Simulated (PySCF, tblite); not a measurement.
# CH₉FSeSi₃: geometry, infrared bands and NMR shifts

What infrared bands and NMR shifts should CH₉FSeSi₃ (`C[Se][Si@@H]([SiH3])[SiH2]F`) show?

Programs: tblite 0.8.0 and PySCF 2.14.0, with density-fitted response routines of our own. Each step states its level of theory. These are calculated values for one molecule in the gas phase, unless marked as measured. Atoms count from 0, in the outputs and in this text.

## 1. The molecule as given

15 atoms, charge 0, multiplicity 1; geometry from: force field or distance geometry start.

Bonds of the start (Å): C0–Se1 1.93, Se1–Si2 2.23, Si2–Si3 2.24, Si2–Si4 2.25, Si4–F5 1.68, C0–H6 1.11, C0–H7 1.12, C0–H8 1.12, Si2–H9 1.45, Si3–H10 1.47, Si3–H11 1.49, Si3–H12 1.47, Si4–H13 1.47, Si4–H14 1.48.

## 2. Geometry optimisation with GFN2-xTB

What the job is given:

```
{"job": {"kind": "relax", "xc": "GFN2-xTB", "basis": "xTB"}, "charge": 0, "multiplicity": 1}
C      3.074900    -0.357100    -0.189100
Se     1.392500     0.003400     0.689700
Si    -0.377700     0.185800    -0.650100
Si    -1.628200    -1.655800    -0.393800
Si    -1.616800     1.910500     0.089400
F     -1.024300     2.379700     1.589100
H      2.948300    -0.980300    -1.102900
H      3.642400     0.584700    -0.420100
H      3.724800    -0.906600     0.537700
H     -0.093200     0.398400    -2.054000
H     -3.053400    -1.405400    -0.665100
H     -1.433600    -2.062300     1.029400
H     -1.139500    -2.707400    -1.296000
H     -3.048100     1.576800     0.138000
H     -1.372500     3.043400    -0.829800
```

Run with:

```bash
$ OMP_NUM_THREADS=1 python probes_run.py task.json out
```

This one command runs all jobs of the session in turn.

Output:

```text
step      E/eV     max force
  0    -540.44696    1.729
  1    -540.62146    0.967
  2    -540.71534    0.818
  3    -540.74697    0.543
  4    -540.82579    0.623
  5    -540.86097    0.517
  6    -540.90362    0.614
  7    -540.93157    0.527
  8    -540.96065    0.291
  9    -540.97560    0.347
 10    -540.98689    0.391
 11    -540.99842    0.328
 12    -541.00702    0.236
 13    -541.01570    0.256
 14    -541.02408    0.238
 15    -541.03113    0.308
 16    -541.03691    0.293
 17    -541.04213    0.247
 18    -541.04671    0.181
 19    -541.04993    0.151
 20    -541.05259    0.177
 21    -541.05607    0.169
 22    -541.06133    0.204
 23    -541.06840    0.266
 24    -541.07551    0.219
 25    -541.08082    0.212
 26    -541.08525    0.177
 27    -541.09038    0.217
 28    -541.09614    0.236
 29    -541.10172    0.203
 30    -541.10623    0.161
 31    -541.10909    0.124
 32    -541.11072    0.097
 33    -541.11191    0.083
 34    -541.11293    0.076
 35    -541.11400    0.097
 36    -541.11523    0.113
 37    -541.11653    0.127
 38    -541.11785    0.138
 39    -541.11922    0.111
 40    -541.12060    0.123
 41    -541.12179    0.112
 42    -541.12273    0.070
 43    -541.12353    0.079
 44    -541.12450    0.130
 45    -541.12589    0.160
 46    -541.12753    0.136
 47    -541.12890    0.085
 48    -541.12983    0.069
 49    -541.13056    0.078
 50    -541.13133    0.107
 51    -541.13221    0.118
 52    -541.13308    0.110
 53    -541.13385    0.090
 54    -541.13454    0.077
 55    -541.13511    0.052
 56    -541.13539    0.045
 57    -541.13563    0.066
 58    -541.13598    0.084
 59    -541.13662    0.094
 60    -541.13758    0.087
 61    -541.13865    0.078
 62    -541.13949    0.086
 63    -541.14023    0.082
 64    -541.14120    0.090
 65    -541.14257    0.106
 66    -541.14405    0.100
 67    -541.14535    0.113
 68    -541.14659    0.088
 69    -541.14719    0.196
 70    -541.14945    0.140
 71    -541.15142    0.087
 72    -541.15385    0.075
 73    -541.15445    0.063
 74    -541.15616    0.105
 75    -541.15906    0.137
 76    -541.16291    0.166
 77    -541.16590    0.151
 78    -541.16251    0.301
 79    -541.17021    0.105
 80    -541.17133    0.083
 81    -541.17337    0.099
 82    -541.17422    0.091
 83    -541.17604    0.106
 84    -541.17722    0.115
 85    -541.17903    0.120
 86    -541.18121    0.114
 87    -541.18223    0.216
 88    -541.18458    0.176
 89    -541.18662    0.094
 90    -541.18876    0.104
 91    -541.19144    0.134
 92    -541.19403    0.140
 93    -541.19660    0.153
 94    -541.19944    0.176
 95    -541.20221    0.138
 96    -541.20535    0.133
 97    -541.20837    0.093
 98    -541.21015    0.112
 99    -541.21171    0.146
100    -541.21334    0.089
101    -541.21435    0.081
102    -541.21752    0.088
103    -541.21991    0.125
104    -541.22329    0.150
105    -541.22519    0.265
106    -541.22829    0.116
107    -541.22976    0.103
108    -541.23215    0.112
109    -541.23573    0.136
110    -541.23982    0.196
111    -541.24423    0.143
112    -541.24869    0.181
113    -541.24994    0.193
114    -541.25220    0.144
115    -541.25302    0.104
116    -541.25372    0.064
117    -541.25492    0.069
118    -541.25574    0.089
119    -541.25696    0.075
120    -541.25817    0.114
121    -541.26002    0.151
122    -541.26105    0.137
123    -541.26372    0.120
124    -541.26561    0.150
125    -541.26800    0.119
126    -541.26935    0.095
127    -541.27087    0.085
128    -541.27218    0.083
129    -541.27348    0.112
130    -541.27459    0.103
131    -541.27583    0.089
132    -541.27740    0.092
133    -541.27938    0.086
134    -541.28112    0.097
135    -541.28218    0.089
136    -541.28283    0.090
137    -541.28335    0.059
138    -541.28388    0.116
139    -541.28486    0.088
140    -541.28640    0.090
141    -541.28885    0.152
142    -541.29075    0.154
143    -541.29267    0.105
144    -541.29482    0.141
145    -541.29558    0.078
146    -541.29644    0.081
147    -541.29768    0.109
148    -541.29853    0.089
149    -541.30011    0.080
150    -541.30167    0.108
151    -541.30342    0.115
152    -541.30478    0.160
153    -541.30631    0.091
154    -541.30765    0.112
155    -541.30930    0.123
156    -541.31077    0.116
157    -541.31234    0.093
158    -541.31326    0.103
159    -541.31374    0.050
160    -541.31414    0.085
161    -541.31486    0.079
162    -541.31613    0.070
163    -541.31734    0.074
164    -541.31825    0.067
165    -541.31888    0.061
166    -541.31932    0.063
167    -541.31949    0.078
168    -541.31999    0.054
169    -541.32052    0.065
170    -541.32149    0.071
171    -541.32256    0.092
172    -541.32364    0.099
173    -541.32467    0.098
174    -541.32601    0.085
175    -541.32684    0.061
176    -541.32732    0.036
177    -541.32749    0.039
178    -541.32769    0.029
179    -541.32780    0.025
180    -541.32797    0.024
181    -541.32810    0.027
182    -541.32826    0.034
183    -541.32843    0.034
184    -541.32871    0.037
185    -541.32913    0.040
186    -541.32972    0.046
187    -541.33037    0.051
188    -541.33100    0.075
189    -541.33164    0.083
190    -541.33235    0.064
191    -541.33300    0.038
192    -541.33342    0.040
193    -541.33360    0.051
194    -541.33382    0.042
195    -541.33397    0.037
196    -541.33422    0.031
197    -541.33446    0.038
198    -541.33475    0.048
199    -541.33499    0.050
200    -541.33516    0.047
201    -541.33533    0.041
202    -541.33559    0.039
203    -541.33597    0.052
204    -541.33658    0.067
205    -541.33756    0.066
206    -541.33830    0.051
207    -541.33878    0.151
208    -541.33926    0.104
209    -541.34012    0.045
210    -541.34053    0.058
211    -541.34084    0.041
212    -541.34106    0.035
213    -541.34123    0.022
214    -541.34129    0.023
215    -541.34134    0.019
216    -541.34138    0.017
217    -541.34141    0.010
```

Relaxation path: (not every step is listed)

```csv
step,energy from step 0 (eV),largest force (eV/Å)
0,0.0000,1.7292
1,-0.1745,0.9670
2,-0.2684,0.8180
3,-0.3000,0.5434
4,-0.3788,0.6228
5,-0.4140,0.5167
6,-0.4567,0.6144
7,-0.4846,0.5266
8,-0.5137,0.2913
28,-0.6492,0.2358
48,-0.6829,0.0694
68,-0.6996,0.0880
88,-0.7376,0.1762
108,-0.7852,0.1119
128,-0.8252,0.0825
148,-0.8516,0.0886
168,-0.8730,0.0542
188,-0.8840,0.0753
208,-0.8923,0.1036
212,-0.8941,0.0349
213,-0.8943,0.0216
214,-0.8943,0.0232
215,-0.8944,0.0189
216,-0.8944,0.0167
217,-0.8945,0.0095
```

Distances of close pairs at the start and the end, largest changes first:

```csv
bond,before (Å),after (Å),change (Å)
Si2–Si3,2.241,2.348,+0.107
Se1–Si2,2.228,2.323,+0.096
Si2–Si4,2.249,2.316,+0.067
Si4–F5,1.679,1.617,-0.062
C0–H7,1.124,1.087,-0.036
Si2–H9,1.448,1.482,+0.034
C0–H8,1.119,1.086,-0.033
Si3–H11,1.493,1.466,-0.027
```

The end geometry stands in the next job.

## 3. Infrared spectrum with GFN2-xTB

What the job is given:

```
{"job": {"kind": "ir", "xc": "GFN2-xTB", "basis": "xTB"}, "charge": 0, "multiplicity": 1}
C      2.681465    -0.659056    -0.586753
Se     1.798082     0.758602     0.418484
Si    -0.317428     0.428488    -0.483776
Si    -1.105606    -1.733295    -0.017112
Si    -1.567763     2.253916     0.199707
F     -3.046546     1.812063    -0.283894
H      2.272920    -1.621789    -0.289654
H      2.530163    -0.489244    -1.650008
H      3.740450    -0.613106    -0.348357
H     -0.024341     0.540869    -1.932126
H     -2.519513    -1.816382    -0.376205
H     -0.963352    -2.064526     1.403563
H     -0.394376    -2.778069    -0.765063
H     -1.369010     3.542583    -0.453338
H     -1.719558     2.446936     1.636963
```

Output:

```text
mode    cm-1     km/mol
  1      18.8      0.89
  2      37.8      1.24
  3      43.8      3.30
  4      64.3      2.02
  5      86.0      3.67
  6     107.7      3.97
  7     132.1      0.63
  8     142.8      0.86
  9     171.7      8.80
 10     302.5     40.76
 11     376.7     22.31
 12     400.2     25.15
 13     439.1     27.38
 14     442.0      6.33
 15     496.8     13.42
 16     565.5     52.22
 17     569.7     68.89
 18     579.8    372.24
 19     631.2    323.96
 20     702.2    179.73
 21     761.6    542.77
 22     785.4    269.63
 23     788.9     64.98
 24     794.0    176.97
 25     809.7    205.06
 26     893.7      7.97
 27     895.5     13.82
 28    1291.5     11.12
 29    1437.6      6.63
 30    1441.8      8.18
 31    2073.3    218.47
 32    2210.2    237.53
 33    2238.6    160.07
 34    2277.4    309.75
 35    2279.8    333.89
 36    2300.6    134.44
 37    3000.6      9.98
 38    3009.8     15.39
 39    3029.2      8.39
```

The strongest bands and the atoms that carry them (share of the mass-weighted mode):

```csv
cm⁻¹,km/mol,atoms
580,372.2,"H9 49 %, C0 23 %"
631,324.0,H9 90 %
762,542.8,"H11 29 %, H10 23 %, H12 18 %"
785,269.6,"H14 36 %, H13 35 %, H11 11 %, H10 11 %"
2073,218.5,H9 96 %
2210,237.5,H12 96 %
2277,309.8,H10 84 %
2280,333.9,"H13 50 %, H14 33 %, H10 12 %"
```

## 4. NMR shieldings: PBE0/pcSseg-1

Same as in step 3 but for these lines:

```diff
@@ -1,2 +1,2 @@
-{"job": {"kind": "ir", "xc": "GFN2-xTB", "basis": "xTB"}, "charge": 0, "multiplicity": 1}
+{"job": {"kind": "nmr", "xc": "PBE0", "basis": "pcSseg-1"}, "charge": 0, "multiplicity": 1}
 C      2.681465    -0.659056    -0.586753
```

Method: GIAO PBE0/pcSseg-1 NMR shielding, non-relativistic, gas phase.

Output:

```text
coarse grid: 59296 points
cycle   1  E = -3412.2951741636  dE = -8.828e-01  |g| = 8.545e-01  |ddm| = 3.586e+00
cycle   2  E = -3412.2304825013  dE =  6.469e-02  |g| = 9.483e-01  |ddm| = 1.257e+00
cycle   3  E = -3412.3556304814  dE = -1.251e-01  |g| = 2.185e-01  |ddm| = 9.221e-01
cycle   4  E = -3412.3625074539  dE = -6.877e-03  |g| = 2.931e-02  |ddm| = 1.695e-01
cycle   5  E = -3412.3625900801  dE = -8.263e-05  |g| = 5.193e-03  |ddm| = 2.957e-02
cycle   6  E = -3412.3625972911  dE = -7.211e-06  |g| = 2.735e-03  |ddm| = 1.155e-02
final grid: 120016 points
cycle   7  E = -3412.3626488431  dE =  1.659e-06  |g| = 3.635e-03  |ddm| = 8.529e-03
cycle   8  E = -3412.3626456768  dE =  3.166e-06  |g| = 4.912e-03  |ddm| = 1.149e-02
cycle   9  E = -3412.3626527402  dE = -7.063e-06  |g| = 1.516e-04  |ddm| = 6.568e-03
cycle  10  E = -3412.3626527467  dE = -6.539e-09  |g| = 1.750e-05  |ddm| = 1.776e-04
cycle  11  E = -3412.3626527468  dE = -7.731e-11  |g| = 5.232e-06  |ddm| = 3.016e-05
converged SCF energy = -3412.3626527468

GIAO shielding tensors (ppm)
atom      isotropic    diamagn.    paramagn.     s11        s22        s33       span
  0 C      173.977     249.074     -75.097    160.829    170.436    190.665     29.836
  1 Se    2126.372    3002.499    -876.126   1872.322   1895.810   2610.985    738.664
  2 Si     409.172     881.543    -472.371    351.337    404.529    471.650    120.313
  3 Si     461.521     880.472    -418.951    431.267    469.481    483.814     52.547
  4 Si     337.724     876.427    -538.703    269.006    310.247    433.920    164.915
  5 F      426.743     467.200     -40.456    367.366    446.529    466.335     98.969
  6 H       29.632      30.790      -1.158     22.864     28.190     37.843     14.980
  7 H       29.864      30.107      -0.242     23.969     27.207     38.417     14.448
  8 H       29.830      28.536       1.293     23.126     26.452     39.911     16.785
  9 H       26.655      30.513      -3.859     22.394     25.368     32.202      9.808
 10 H       27.988      29.145      -1.157     23.956     25.944     34.065     10.109
 11 H       28.046      29.433      -1.388     24.671     26.088     33.378      8.706
 12 H       27.779      29.449      -1.670     23.830     26.615     32.892      9.061
 13 H       25.836      27.662      -1.826     22.090     25.214     30.205      8.114
 14 H       26.056      28.385      -2.329     22.404     25.685     30.080      7.676
```

Wall time 59 s (1 thread of Arm Neoverse N1, shared host); peak memory 0.99 GiB.

Shifts follow as δ = σ(reference) − σ, with reference shieldings (ppm) from runs at the same level and on the same kind of geometry: 1H TMS 31.72, 13C TMS 186.9, 29Si TMS 349.2, 19F CFCl3 170.9, 77Se Me2Se 1758. The references are single molecules in the gas phase, so shifts against H2O, NH3, PH3, H3PO4 or CFCl3 are not on the usual liquid scales and can be off by tens of ppm. Atoms listed in one row are averaged.

```csv
atoms,environment,σ (ppm),δ (ppm)
C0,methyl carbon bonded to Se,174.0,12.9
H13,"hydrogen on a silicon bonded to F, Si",25.84,5.88
H14,"hydrogen on a silicon bonded to F, Si",26.06,5.66
H9,"hydrogen on a silicon bonded to Se, 2 Si",26.65,5.06
"H10, H11, H12",hydrogen on a silicon bonded to Si,27.94,3.78
"H6, H7, H8",hydrogen on a methyl carbon bonded to Se,29.78,1.94
Se1,"selenium bonded to C, Si",2126,-368
Si4,"silicon bonded to F, Si, 2 H",337.7,11.4
Si2,"silicon bonded to Se, 2 Si, H",409.2,-60.0
Si3,"silicon bonded to Si, 3 H",461.5,-112.4
F5,fluorine bonded to Si,426.7,-255.8
```

Charges from the same density, by scheme (e):

```csv
atoms,Mulliken,IAO,Hirshfeld,ESP fit
C0,-0.34,-0.53,-0.13,-0.47
Se1,-0.37,-0.10,-0.07,-0.18
Si2,-0.01,0.15,0.13,-0.12
Si3,0.25,0.30,0.22,0.39
Si4,0.78,0.84,0.34,0.62
F5,-0.44,-0.55,-0.22,-0.31
```

Mayer bond orders: C0–Se1 1.02, Se1–Si2 0.93, Si2–Si3 0.86, Si2–Si4 0.89, Si4–F5 0.88.

## 5. Summary of results

```
                                                              quantity                             value
                             strongest single infrared mode (GFN2-xTB)              762 cm⁻¹, 543 km/mol
                                          zero-point energy (GFN2-xTB)                     55.2 kcal/mol
                                13C shifts against TMS (PBE0/pcSseg-1)                          12.9 ppm
1H shifts against TMS (PBE0/pcSseg-1, means over atoms taken as alike)  5.88, 5.66, 5.06, 3.78, 1.94 ppm
                             77Se shifts against Me2Se (PBE0/pcSseg-1)                          -368 ppm
                               29Si shifts against TMS (PBE0/pcSseg-1)           11.4, -60.0, -112.4 ppm
                              19F shifts against CFCl3 (PBE0/pcSseg-1)                        -255.8 ppm
```

In words: The optimisation took 217 steps and gained 0.894 eV; among the close pairs (by a distance rule), Si2–Si3 changed most, from 2.241 to 2.348 Å. All 39 modes are real, so the xTB geometry is a minimum. The strongest single mode, at 762 cm⁻¹, is spread over several atoms, H11, H10, H12 among them. Unscaled tight-binding wavenumbers are off by several per cent, some by more. Its intensities can rank the bands wrongly. At PBE0/pcSseg-1: The largest span, 739 ppm, is at Se1, where the paramagnetic term is -876 ppm. Spin-orbit coupling is left out, which matters for shieldings and couplings at and beside the heavy atoms.
